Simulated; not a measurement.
# Be4B2Se: a trial structure relaxed

Where does this trial cell of Be4B2Se go when cell and atoms are let free?

Program: an electronic-structure code. Level of theory: DFT PBE, scalar-relativistic, plane waves, PAW. These are calculated values, not measurements.

**1. The system as given**

It takes space group P6/mmm (No. 191, hexagonal). Conventional cell: a = 3.877 Å, b = 3.877 Å, c = 6.762 Å, α = 90.00°, β = 90.00°, γ = 120.00°. Be (site symmetry mmm) is surrounded by 6 Be at 1.94 Å and 4 B at 2.42 Å. Be (site symmetry 6/mmm) is surrounded by 2 B at 1.46 Å. B (site symmetry 6mm) has 1 Be at 1.46 Å as nearest neighbours. Se (site symmetry 6/mmm) has 2 B at 1.93 Å as nearest neighbours.

Structure file:

```xyz
7
Lattice="3.8772 0.0000 0.0000 -1.9386 3.3577 0.0000 0.0000 0.0000 6.7623" Properties=species:S:1:pos:R:3 pbc="T T T"
Be    1.9386    0.0000    0.0000
Be   -0.9693    1.6789    0.0000
Be    0.9693    1.6789    0.0000
Be    0.0000    0.0000    0.0000
B     0.0000    0.0000    5.3062
B     0.0000    0.0000    1.4561
Se    0.0000    0.0000    3.3811
```

A structure generator made this guess: random cell by space group and Wyckoff sites (P6/mmm, No. 191). Lengths come from tabulated atomic sizes and are only a guess.

**2. Probe: one point on a coarse mesh**

The input, input.yaml:

```yaml
crystal:
  lattice:
    - [3.87717207, 0.0, 0.0]
    - [-1.93858603, 3.3577295, 0.0]
    - [0.0, 0.0, 6.76227305]
  atoms:
    - { symbol: Be, position: [0.5, 0.0, 0.0] }
    - { symbol: Be, position: [0.0, 0.5, 0.0] }
    - { symbol: Be, position: [0.5, 0.5, 0.0] }
    - { symbol: Be, position: [0.0, 0.0, 0.0] }
    - { symbol: B, position: [0.0, 0.0, 0.78467982] }
    - { symbol: B, position: [0.0, 0.0, 0.21532018] }
    - { symbol: Se, position: [0.0, 0.0, 0.5] }
basis:
  ecutwfc: 420
kpoints:
  mp_grid: { grid: [6, 6, 4] }
hamiltonian:
  xc: pbe
scf:
  occupations: { method: gaussian, width: 0.1 }
  lower_state_search: "off"
output:
  forces: true
  stress: true
  eigenvalues: true
```

On the command line:

```sh
$ dft run input.yaml --threads 1 --pin off --max-ram 2048MiB --backend cpu --events-out ev --progress --plain --runs-dir out
```

The program printed, shortened:

```text
[...]
SCF converged after 7 iterations
Free energy (F): -6144.088358 eV
[...]
E sigma→0 (E₀):  -6144.083284 eV
Entropy (-TS):   -0.010147 eV (-1.450 meV/atom)
Fermi energy:    5.692632 eV
[...]
--- Forces (eV/Å), atoms counted from 1 ---
  atom   1  Be     0.00000000    -0.00000000     0.00000000
  atom   2  Be     0.00000000     0.00000000     0.00000000
  atom   3  Be     0.00000000     0.00000000     0.00000000
  atom   4  Be    -0.00000000     0.00000000     0.00000000
  atom   5  B      0.00000000    -0.00000000    -6.28127904
  atom   6  B     -0.00000000     0.00000000     6.28127904
  atom   7  Se    -0.00000000     0.00000000     0.00000000
[...]
--- Stress (GPa, compression-positive) ---
       11.322149      -0.000000      -0.000000
        0.000000      11.322149       0.000000
       -0.000000       0.000000      16.849466
  P = ⅓ Tr σ = 13.1646 GPa (131.646 kbar)
--- Band table (eV; the first three rows and the last of 21) ---
  k-point 0: bands = ["-42.8359", "-42.7654", "-42.7654", "-42.6775", "-42.6775", "-9.0070", "-4.5551", "-3.8027", "0.1827", "1.3023", "1.3023", "3.5207", "4.5155", "4.5155", "5.7456", "6.4504", "6.4504", "7.6501", "8.4673", "9.9828", "11.1673"]
[...]
```

Run time: 2.7 s. Hardware: 1 thread of Intel Xeon Platinum 8259CL at 2.50GHz (Skylake/Cascade Lake), shared host; peak memory 0.41 GiB.

From the probe: pressure 13.2 GPa, largest force 6.28 eV/Å, gap on this mesh none (metal). A cheap, loose relaxation comes first.

**3. Rough relaxation on the coarse mesh**

input.yaml, as its differences from that of step 2:

```diff
@@ -26 +26,6 @@
   eigenvalues: true
+relax:
+  adjacent_minimum: "off"
+  f_tol: 0.04
+  max_steps: 70
+  cell: { stress_tol: 0.4 }
```

On the command line:

```sh
$ dft run input.yaml --threads 1 --pin off --max-ram 2048MiB --backend cpu --events-out ev --progress --plain --runs-dir out
```

The program printed:

```text
Warning: RAYON_NUM_THREADS=1 ignored (pool sized by the plan → 1); use --threads N
Engine: dft, x86_64-unknown-linux-gnu
Pseudopotentials: kind: paw
Pseudopotential: Be, paw, valence charge 2, recommended cutoff 420 eV (normal), Be.paw
Pseudopotential: B, paw, valence charge 3, recommended cutoff 420 eV (normal), B.paw
Pseudopotential: Se, paw, valence charge 16, recommended cutoff 420 eV (normal), Se.paw
Functional definition: PBE
  parameter kappa = 0.804
  parameter beta = 0.06672455060314922
  exchange = pbe_x(kappa = kappa, mu = beta*pi^2/3)
  correlation = pbe_c(beta = beta)
Crystal: 7 atoms, lattice volume = 88.035 Å³
Basis set: ecut = 420 eV, 1727 PW (Γ), exchange–correlation on 54×54×96 points (8 copies of the dense FFT grid, shifted against one another)
Bands: 22, of which v1, the nominal top of the filled ones, is band 15 counted from 1 (14 counted from 0)
Symmetry: 24 space group operations
Space group: P6/mmm (ITA 191), of the structure as read, at distance tolerance 4.4e-5 Å
k-points: 21 of 144
Non-local potential: Be, projectors of the file, l = 0: 2, l = 1: 2, l = 2: 1
Non-local potential: B, projectors of the file, l = 0: 2, l = 1: 2, l = 2: 1
Non-local potential: Se, projectors of the file, l = 0: 2, l = 1: 2, l = 2: 3, l = 3: 1
PAW form: soft (Blöchl's): semilocal exchange-correlation on the pseudo side does not see the compensation charge
PAW one-centre angular grid: Be, 110 points (default); XC on 64 Gauss nodes
PAW one-centre angular grid: B, 110 points (default); XC on 64 Gauss nodes
PAW one-centre angular grid: Se, 590 points (default); XC on 64 Gauss nodes
Initial density: superposition of atomic densities (neutral atoms: chi_scale 0, normalization atom), corrected by the library's trained network
Initial wavefunctions: pseudopotential atomic-orbital guess
Functional: x = pbe(κ = 0.804, μ = 0.2195149727645171), c = pbe(β = 0.06672455060314922)
SCF iter   1: F=—  HF=-6144.097205 eV  |F-HF|=—  |Δ(HF+E_count)|=         —  Δρ=6.88e-3  dr2=5.36e-2  ethr=1.77e-3  ⟨swp⟩=7.2  Hψ=2649  notcnv=0  defer=3
preconditioner: auto → Resta (q_TF=auto, 2.280 Å⁻¹)  ε∞=4.5  [insulator: Δε(μ)=0.186 eV  Ē_g=9.414 eV  σ=0.100 eV  W_gap=0.68  n_scr=22 (ndim 8)  ℏωp=17.7 eV  f_vac=0.003  D(μ)=1.96/eV (n_scr^D=10)  ε∞_Penn≈4.5]
SCF iter   2: F=—  HF=-6144.090449 eV  |F-HF|=—  |Δ(HF+E_count)|=   6.76e-3  Δρ=3.82e-3  dr2=1.57e-2  ethr=1.79e-4  ⟨swp⟩=1.0  Hψ=630  notcnv=0  defer=3
SCF iter   3: F=—  HF=-6144.088396 eV  |F-HF|=—  |Δ(HF+E_count)|=   2.05e-3  Δρ=4.77e-4  dr2=2.72e-4  ethr=5.25e-5  ⟨swp⟩=2.0  Hψ=577  notcnv=0  defer=3
SCF iter   4: F=—  HF=-6144.088412 eV  |F-HF|=—  |Δ(HF+E_count)|=   1.60e-5  Δρ=1.36e-4  dr2=1.89e-5  ethr=9.07e-7  ⟨swp⟩=2.0  Hψ=733  notcnv=0  defer=3
SCF iter   5: F=—  HF=-6144.088357 eV  |F-HF|=—  |Δ(HF+E_count)|=   5.51e-5  Δρ=4.20e-5  dr2=1.50e-6  ethr=6.31e-8  ⟨swp⟩=2.0  Hψ=732  notcnv=0  defer=3
SCF iter   6: F=—  HF=-6144.088358 eV  |F-HF|=—  |Δ(HF+E_count)|=   6.76e-7  Δρ=1.47e-5  dr2=1.90e-7  ethr=5.01e-9  ⟨swp⟩=2.0  Hψ=734  notcnv=0  defer=3
SCF iter   7: F=-6144.088358 eV  HF=-6144.088358 eV  |F-HF|=5.65e-9  |Δ(HF+E_count)|=   2.30e-7  Δρ=2.55e-6  dr2=1.19e-8  ethr=3.33e-10  ⟨swp⟩=8.9  Hψ=1925  notcnv=0
SCF 1 converged in 7 iterations: F = -6144.088358 eV  dr2 = 1.19e-8
relax step   1: F+E_penalty+E_count = -6144.08835795 eV  Δ(F+E_penalty+E_count) = +0.000e0 eV  max|allowed force component| = 6.281e0 eV/Å  Δτ_max = 0.0000 Å  P = +13.165 GPa  Ω = 88.035 Å³  (7 SCF iters, dr2 threshold 1.00e-7 eV, accepted)
Crystal: 7 atoms, lattice volume = 92.772 Å³
Basis set: ecut = 420 eV, 1823 PW (Γ), exchange–correlation on 54×54×96 points (8 copies of the dense FFT grid, shifted against one another)
Initial density: handed on by an earlier stage of this run
Initial wavefunctions: those handed on with the density
iter 1 solved again at ethr=1.45e-3 eV; its pass at ethr=3.10e-3 eV (dr2=4.36e-1 eV) is discarded
SCF iter   1: F=—  HF=-6145.127463 eV  |F-HF|=—  |Δ(HF+E_count)|=         —  Δρ=1.23e-2  dr2=4.37e-1  ethr=1.45e-3  ⟨swp⟩=1.0  Hψ=2609  notcnv=0
preconditioner: auto → Resta (q_TF=auto, 2.260 Å⁻¹)  ε∞=4.5  [insulator: Δε(μ)=0.135 eV  Ē_g=9.202 eV  σ=0.100 eV  W_gap=0.60  n_scr=22 (ndim 8)  ℏωp=17.2 eV  f_vac=0.005  D(μ)=1.23/eV (n_scr^D=2)  ε∞_Penn≈4.5]
SCF iter   2: F=—  HF=-6145.032444 eV  |F-HF|=—  |Δ(HF+E_count)|=   9.50e-2  Δρ=5.26e-3  dr2=8.34e-2  ethr=1.45e-3  ⟨swp⟩=2.0  Hψ=621  notcnv=0
preconditioner: auto → Kerker (q_TF=auto, 2.260 Å⁻¹)  [metal: Δε(μ)=0.096 eV  Ē_g=9.201 eV  σ=0.100 eV  W_gap=0.44  n_scr=22 (ndim 8)  ℏωp=17.2 eV  f_vac=0.005  D(μ)=1.46/eV (n_scr^D=2)]
SCF iter   3: F=—  HF=-6145.010889 eV  |F-HF|=—  |Δ(HF+E_count)|=   2.16e-2  Δρ=1.06e-3  dr2=2.42e-3  ethr=2.78e-4  ⟨swp⟩=2.2  Hψ=789  notcnv=0  defer=12
SCF iter   4: F=—  HF=-6145.010605 eV  |F-HF|=—  |Δ(HF+E_count)|=   2.85e-4  Δρ=5.28e-4  dr2=5.27e-4  ethr=8.07e-6  ⟨swp⟩=2.0  Hψ=673  notcnv=0  defer=12
SCF iter   5: F=—  HF=-6145.010575 eV  |F-HF|=—  |Δ(HF+E_count)|=   3.00e-5  Δρ=2.01e-4  dr2=7.86e-5  ethr=1.76e-6  ⟨swp⟩=2.0  Hψ=734  notcnv=0  defer=12
SCF iter   6: F=—  HF=-6145.010613 eV  |F-HF|=—  |Δ(HF+E_count)|=   3.80e-5  Δρ=5.97e-5  dr2=7.98e-6  ethr=2.62e-7  ⟨swp⟩=2.0  Hψ=631  notcnv=0  defer=12
SCF iter   7: F=-6145.010618 eV  HF=-6145.010618 eV  |F-HF|=3.27e-7  |Δ(HF+E_count)|=   4.84e-6  Δρ=1.52e-5  dr2=3.97e-7  ethr=2.33e-9  ⟨swp⟩=7.7  Hψ=2329  notcnv=0
SCF 2 converged in 7 iterations: F = -6145.010618 eV  dr2 = 3.97e-7
relax step   2: F+E_penalty+E_count = -6145.01061790 eV  Δ(F+E_penalty+E_count) = -9.223e-1 eV  max|allowed force component| = 2.791e0 eV/Å  Δτ_max = 0.0700 Å  P = +7.650 GPa  Ω = 92.772 Å³  energy of the carried Pulay correction = -1.815e-3 eV  (7 SCF iters, dr2 threshold 7.00e-7 eV, accepted)
Crystal: 7 atoms, lattice volume = 102.362 Å³
Basis set: ecut = 420 eV, 1979 PW (Γ), exchange–correlation on 54×54×96 points (8 copies of the dense FFT grid, shifted against one another)
SCF iter   1: F=—  HF=-6145.725721 eV  |F-HF|=—  |Δ(HF+E_count)|=         —  Δρ=1.59e-2  dr2=1.17e0  ethr=3.10e-3  ⟨swp⟩=6.5  Hψ=2323  notcnv=0
preconditioner: auto → LDOS  [metal: Δε(μ)=0.013 eV  Ē_g=8.909 eV  σ=0.100 eV  W_gap=0.07  n_scr=22 (ndim 8)  ℏωp=16.4 eV  f_vac=0.028  D(μ)=2.06/eV (n_scr^D=10)  β→1.0]
SCF iter   2: F=—  HF=-6145.456983 eV  |F-HF|=—  |Δ(HF+E_count)|=   2.69e-1  Δρ=7.31e-3  dr2=6.42e-2  ethr=3.10e-3  ⟨swp⟩=2.4  Hψ=902  notcnv=0  defer=35
SCF iter   3: F=—  HF=-6145.447370 eV  |F-HF|=—  |Δ(HF+E_count)|=   9.61e-3  Δρ=1.34e-3  dr2=6.25e-3  ethr=2.14e-4  ⟨swp⟩=2.1  Hψ=903  notcnv=0  defer=35
SCF iter   4: F=—  HF=-6145.445796 eV  |F-HF|=—  |Δ(HF+E_count)|=   1.57e-3  Δρ=5.52e-4  dr2=1.21e-3  ethr=2.08e-5  ⟨swp⟩=2.0  Hψ=728  notcnv=0  defer=35
SCF iter   5: F=—  HF=-6145.445315 eV  |F-HF|=—  |Δ(HF+E_count)|=   4.81e-4  Δρ=1.19e-4  dr2=3.75e-5  ethr=4.03e-6  ⟨swp⟩=2.0  Hψ=721  notcnv=0  defer=35
SCF iter   6: F=—  HF=-6145.445377 eV  |F-HF|=—  |Δ(HF+E_count)|=   6.19e-5  Δρ=2.36e-5  dr2=5.36e-7  ethr=2.33e-9  ⟨swp⟩=9.7  Hψ=2812  notcnv=0
SCF iter   7: F=-6145.445378 eV  HF=-6145.445378 eV  |F-HF|=4.78e-9  |Δ(HF+E_count)|=   2.41e-7  Δρ=4.21e-6  dr2=2.30e-8  ethr=1.79e-9  ⟨swp⟩=3.7  Hψ=1744  notcnv=0
SCF 3 converged in 7 iterations: F = -6145.445378 eV  dr2 = 2.30e-8
relax step   3: F+E_penalty+E_count = -6145.44537754 eV  Δ(F+E_penalty+E_count) = -4.348e-1 eV  max|allowed force component| = 5.812e-1 eV/Å  Δτ_max = 0.0591 Å  P = +2.236 GPa  Ω = 102.362 Å³  energy of the carried Pulay correction = -5.215e-3 eV  (7 SCF iters, dr2 threshold 7.00e-7 eV, accepted)
Crystal: 7 atoms, lattice volume = 105.005 Å³
Basis set: ecut = 420 eV, 2045 PW (Γ), exchange–correlation on 54×54×96 points (8 copies of the dense FFT grid, shifted against one another)
iter 1 solved again at ethr=2.50e-4 eV; its pass at ethr=3.10e-3 eV (dr2=7.51e-2 eV) is discarded
SCF iter   1: F=—  HF=-6145.505144 eV  |F-HF|=—  |Δ(HF+E_count)|=         —  Δρ=4.31e-3  dr2=7.49e-2  ethr=2.50e-4  ⟨swp⟩=1.3  Hψ=2617  notcnv=0
preconditioner: auto → LDOS  [insulator: Δε(μ)=0.139 eV  Ē_g=8.739 eV  σ=0.100 eV  W_gap=0.53  n_scr=22 (ndim 8)  ℏωp=16.2 eV  f_vac=0.023  D(μ)=1.90/eV (n_scr^D=10)  ε∞_Penn≈4.4  β→1.0]
SCF iter   2: F=—  HF=-6145.486782 eV  |F-HF|=—  |Δ(HF+E_count)|=   1.84e-2  Δρ=2.05e-3  dr2=6.51e-3  ethr=2.50e-4  ⟨swp⟩=2.0  Hψ=771  notcnv=0
SCF iter   3: F=—  HF=-6145.485652 eV  |F-HF|=—  |Δ(HF+E_count)|=   1.13e-3  Δρ=3.15e-4  dr2=3.96e-4  ethr=2.17e-5  ⟨swp⟩=2.9  Hψ=952  notcnv=0
SCF iter   4: F=—  HF=-6145.485692 eV  |F-HF|=—  |Δ(HF+E_count)|=   4.09e-5  Δρ=7.77e-5  dr2=1.05e-5  ethr=1.32e-6  ⟨swp⟩=2.0  Hψ=721  notcnv=0
SCF iter   5: F=—  HF=-6145.485688 eV  |F-HF|=—  |Δ(HF+E_count)|=   4.78e-6  Δρ=3.21e-5  dr2=1.01e-6  ethr=2.33e-9  ⟨swp⟩=8.6  Hψ=2508  notcnv=0
SCF iter   6: F=-6145.485688 eV  HF=-6145.485688 eV  |F-HF|=8.57e-8  |Δ(HF+E_count)|=   6.09e-7  Δρ=7.60e-6  dr2=5.16e-8  ethr=2.33e-9  ⟨swp⟩=5.1  Hψ=1939  notcnv=0
SCF 4 converged in 6 iterations: F = -6145.485688 eV  dr2 = 5.16e-8
relax step   4: F+E_penalty+E_count = -6145.48568833 eV  Δ(F+E_penalty+E_count) = -4.031e-2 eV  max|allowed force component| = 6.746e-3 eV/Å  Δτ_max = 0.0160 Å  P = +0.528 GPa  Ω = 105.005 Å³  energy of the carried Pulay correction = -6.093e-3 eV  (6 SCF iters, dr2 threshold 7.00e-7 eV, accepted)
Crystal: 7 atoms, lattice volume = 105.975 Å³
iter 1 solved again at ethr=2.75e-5 eV; its pass at ethr=3.10e-3 eV (dr2=8.25e-3 eV) is discarded
SCF iter   1: F=—  HF=-6145.488784 eV  |F-HF|=—  |Δ(HF+E_count)|=         —  Δρ=1.20e-3  dr2=8.25e-3  ethr=2.75e-5  ⟨swp⟩=2.0  Hψ=2282  notcnv=0
preconditioner: auto → LDOS  [insulator: Δε(μ)=0.137 eV  Ē_g=8.681 eV  σ=0.100 eV  W_gap=0.58  n_scr=22 (ndim 8)  ℏωp=16.1 eV  f_vac=0.020  D(μ)=1.89/eV (n_scr^D=10)  ε∞_Penn≈4.5  β→1.0]
SCF iter   2: F=—  HF=-6145.486882 eV  |F-HF|=—  |Δ(HF+E_count)|=   1.90e-3  Δρ=6.62e-4  dr2=7.51e-4  ethr=2.75e-5  ⟨swp⟩=2.0  Hψ=604  notcnv=0
SCF iter   3: F=—  HF=-6145.486754 eV  |F-HF|=—  |Δ(HF+E_count)|=   1.28e-4  Δρ=9.34e-5  dr2=3.48e-5  ethr=2.50e-6  ⟨swp⟩=2.0  Hψ=631  notcnv=0
SCF iter   4: F=—  HF=-6145.486883 eV  |F-HF|=—  |Δ(HF+E_count)|=   1.29e-4  Δρ=2.05e-5  dr2=5.82e-7  ethr=2.33e-9  ⟨swp⟩=5.6  Hψ=2581  notcnv=0
SCF iter   5: F=-6145.486883 eV  HF=-6145.486883 eV  |F-HF|=4.46e-8  |Δ(HF+E_count)|=   2.78e-7  Δρ=4.37e-6  dr2=2.88e-8  ethr=1.94e-9  ⟨swp⟩=2.8  Hψ=1692  notcnv=0
SCF 5 converged in 5 iterations: F = -6145.486883 eV  dr2 = 2.88e-8
relax step   5: F+E_penalty+E_count = -6145.48688320 eV  Δ(F+E_penalty+E_count) = -1.195e-3 eV  max|allowed force component| = 2.290e-2 eV/Å  Δτ_max = 0.0008 Å  P = -0.029 GPa  Ω = 105.975 Å³  energy of the carried Pulay correction = -6.409e-3 eV  (5 SCF iters, dr2 threshold 7.00e-7 eV, accepted)
Basis set: ecut = 420 eV, 2045 PW (Γ), exchange–correlation on 60×60×96 points (8 copies of the dense FFT grid, shifted against one another)
Initial wavefunctions: pseudopotential atomic-orbital guess (no wavefunctions were taken with the density)
iter 1 solved again at ethr=2.97e-6 eV; its pass at ethr=3.10e-3 eV (dr2=8.90e-4 eV) is discarded
SCF iter   1: F=—  HF=-6145.484906 eV  |F-HF|=—  |Δ(HF+E_count)|=         —  Δρ=8.52e-4  dr2=3.18e-5  ethr=2.97e-6  ⟨swp⟩=2.4  Hψ=3425  notcnv=0
preconditioner: auto → LDOS  [insulator: Δε(μ)=0.129 eV  Ē_g=8.676 eV  σ=0.100 eV  W_gap=0.55  n_scr=22 (ndim 8)  ℏωp=16.1 eV  f_vac=0.022  D(μ)=1.90/eV (n_scr^D=10)  ε∞_Penn≈4.5  β→1.0]
SCF iter   2: F=—  HF=-6145.499483 eV  |F-HF|=—  |Δ(HF+E_count)|=   1.46e-2  Δρ=4.79e-5  dr2=5.20e-6  ethr=1.06e-7  ⟨swp⟩=2.4  Hψ=694  notcnv=0
SCF iter   3: F=—  HF=-6145.499485 eV  |F-HF|=—  |Δ(HF+E_count)|=   1.36e-6  Δρ=1.56e-5  dr2=2.68e-7  ethr=1.73e-8  ⟨swp⟩=2.0  Hψ=693  notcnv=0
SCF iter   4: F=—  HF=-6145.499485 eV  |F-HF|=—  |Δ(HF+E_count)|=   8.30e-7  Δρ=4.82e-6  dr2=4.11e-8  ethr=8.95e-10  ⟨swp⟩=2.0  Hψ=774  notcnv=0
SCF iter   5: F=—  HF=-6145.499485 eV  |F-HF|=—  |Δ(HF+E_count)|=   2.03e-8  Δρ=1.92e-6  dr2=4.79e-9  ethr=1.37e-10  ⟨swp⟩=2.0  Hψ=766  notcnv=0
SCF iter   6: F=-6145.499485 eV  HF=-6145.499485 eV  |F-HF|=1.33e-10  |Δ(HF+E_count)|=  1.99e-10  Δρ=4.40e-7  dr2=2.12e-10  ethr=1.49e-11  ⟨swp⟩=4.2  Hψ=1452  notcnv=0
SCF 6 converged in 6 iterations: F = -6145.499485 eV  dr2 = 2.12e-10
relax step   6: F+E_penalty+E_count = -6145.49948541 eV  Δ(F+E_penalty+E_count) = -1.260e-2 eV  max|allowed force component| = 2.415e-2 eV/Å  Δτ_max = 0.0000 Å  P = +0.087 GPa  Ω = 105.975 Å³  stress off target by 1.20e-1 GPa  SCF on the basis re-selected at this cell (its energy is not comparable with the rows above)  (6 SCF iters)
basis re-selected at this cell: Δ(F+E_penalty+E_count) = -1.260e-2 eV, ΔP = +0.116 GPa vs the last step (what re-selecting the basis moved, of the pressure what is left beyond the Pulay correction that the steps carried, after the strain that the cell walked since its last selection, with what the two solves' SCF thresholds leave and, on support functions, any second-order correction that the steps lacked; it is no measure of the basis error at this ecutwfc). The dense FFT grid was sized anew with the basis: this SCF ran on 30×30×48 points, the steps before it on 27×27×48, so part of this shift can come from that change (see relax.cell in the input reference). This SCF's stress stands 1.20e-1 GPa from its target on what of the cell is left free (relax.cell.stress_tol is 4.00e-1 GPa) and its largest allowed force component is 2.41e-2 eV/Å (relax.f_tol is 4.00e-2 eV/Å): within both
SCF converged after 6 iterations
Free energy (F): -6145.499485 eV
Harris-Foulkes:  -6145.499485 eV  (|F-HF|=1.33e-10)
Internal energy: -6145.489998 eV  (E = F + TS)
E sigma→0 (E₀):  -6145.494742 eV
Entropy (-TS):   -0.009487 eV (-1.355 meV/atom)
Fermi energy:    4.293581 eV
--- Per-component energies (eV) ---
  E_band       = -472.004944
  E_kinetic    = 285.031475
  E_local      = -3365.369427  (includes V_loc(G=0)·N_el)
  E_nonlocal   = -550.611311
  E_hartree    = 1599.526942
  E_xc         = -240.003030
  E_vxc        = -247.545606  (∫ρ·V_xc dr)
  E_paw        = -2307.294730  (= ΣΔE_a)
  E_vpaw       = 207.436332  (= ΣTr[D̂ρ^β])
  E_aug_tail   = -0.000635  (compensation charges beyond the density's cutoff)
  E_ewald      = -1566.769281
  E_smearing   = -0.009487  (= −TS)
  E_closure    = -0.000000  (closes the sum)
  Σ components = -6145.499485   (vs F -6145.499485, Δ=0.00e0)
--- Forces (eV/Å), atoms counted from 1 ---
  atom   1  Be     0.00000000     0.00000000     0.00000000
  atom   2  Be     0.00000000     0.00000000     0.00000000
  atom   3  Be     0.00000000     0.00000000     0.00000000
  atom   4  Be    -0.00000000    -0.00000000     0.00000000
  atom   5  B      0.00000000     0.00000000    -0.02414937
  atom   6  B     -0.00000000    -0.00000000     0.02414937
  atom   7  Se     0.00000000    -0.00000000     0.00000000
  max |Σ_I F_I| component: 1.02e-30 eV/Å
--- Stress (GPa, compression-positive) ---
        0.119742       0.000000       0.000000
        0.000000       0.119742      -0.000000
        0.000000      -0.000000       0.022026
  P = ⅓ Tr σ = 0.0872 GPa (0.872 kbar)
--- Band table (eV; the first three rows and the last of 21) ---
  k-point 0: bands = ["-44.6139", "-44.5301", "-44.5301", "-44.4525", "-44.4525", "-10.8615", "-5.1545", "-4.9122", "-0.8793", "0.5534", "0.5534", "2.4761", "2.4761", "2.5232", "3.4976", "4.8168", "4.8168", "6.3664", "6.7082", "7.7516", "8.7100", "8.7100"]
  k-point 1: bands = ["-44.6139", "-44.5301", "-44.5301", "-44.4525", "-44.4525", "-10.8576", "-5.6625", "-4.0958", "-1.4624", "0.7098", "0.7098", "1.9901", "1.9901", "2.5237", "3.9519", "5.6149", "5.6149", "6.3939", "6.5599", "8.2136", "8.7474", "8.7474"]
  k-point 2: bands = ["-44.6139", "-44.5301", "-44.5301", "-44.4525", "-44.4525", "-10.8536", "-5.8764", "-3.3083", "-2.2650", "1.0233", "1.0233", "1.4427", "1.4427", "2.5241", "4.3764", "6.2408", "6.6344", "7.1081", "7.1081", "7.2816", "7.2816", "8.7884"]
  k-point 20: bands = ["-44.6139", "-44.5301", "-44.5301", "-44.4524", "-44.4524", "-10.6459", "-5.1189", "-2.4701", "-1.3504", "-1.3504", "-1.3277", "0.1641", "0.1641", "4.4942", "4.4942", "4.6825", "4.6825", "6.8952", "7.0448", "7.0448", "7.9694", "10.1388"]
--- Relaxed structure (5 steps of the walk, 5 accepted, 1 SCFs on fresh bases) ---
  F+E_penalty+E_count = -6145.49948541 eV   max|allowed force component| = 2.415e-2 eV/Å   (the final SCF, on the basis selected at the relaxed cell)
  cell:  # Å, volume = 105.9747 Å³
    - [4.178544500233358, -3.1111384963801737e-9, -8.1881664114195e-18]
    - [-2.089272247422354, 3.6187256896014084, 4.094083200430017e-18]
    - [-1.4281186420079542e-17, -9.368398127803354e-33, 7.008442777736637]
  atoms:
    - { symbol: Be, position: [0.5, -5.169878828456423e-26, -1.925929944387236e-34] }
    - { symbol: Be, position: [-2.7755575615628914e-17, 0.5, 4.81482486096809e-35] }
    - { symbol: Be, position: [0.4999999999999999, 0.5, -2.407412430484045e-34] }
    - { symbol: Be, position: [3.376600409276935e-34, 2.5350233264542556e-35, -1.4836824602749686e-67] }
    - { symbol: B, position: [6.965219235925453e-19, 5.988230790295564e-28, 0.7630974972284456] }
    - { symbol: B, position: [-6.965219235925486e-19, -5.988228275757332e-28, 0.23690250277155453] }
    - { symbol: Se, position: [-5.7777898331617076e-34, 5.16393629785913e-35, 0.5] }
```

Run time: 18 s. Hardware: 1 thread of Intel Xeon Platinum 8259CL at 2.50GHz (Skylake/Cascade Lake), shared host; peak memory 0.44 GiB.

Step by step:

```
step  energy from step 1 (eV/cell)  largest force component (eV/Å)  pressure (GPa)  volume (Å³)
   1                        0.0000                          6.2813           13.16        88.03
   2                       -0.9223                          2.7913            7.65        92.77
   3                       -1.3570                          0.5812            2.24       102.36
   4                       -1.3973                          0.0067            0.53       105.00
   5                       -1.3985                          0.0229           -0.03       105.97
   6                       -1.4111                          0.0241            0.09       105.97
```

Step 1 is the start. Step 6 repeats the geometry before it on a plane-wave basis chosen anew for that cell, so its energy need not be comparable with the rows above.

|  | before | after | change |
| --- | --- | --- | --- |
| a (Å) | 3.877 | 4.179 | +7.8 % |
| b (Å) | 3.877 | 4.179 | +7.8 % |
| c (Å) | 6.762 | 7.008 | +3.6 % |
| volume (Å³/atom) | 12.58 | 15.14 | +20.4 % |
| shortest distance (Å) | 1.456 | 1.660 | +14.0 % |
| space group (0.01 Å) | P6/mmm | P6/mmm | same |

The run keeps the 24 symmetry operations of the start, so it could not have lowered the symmetry.

(Part 1 of 2 ends here.)
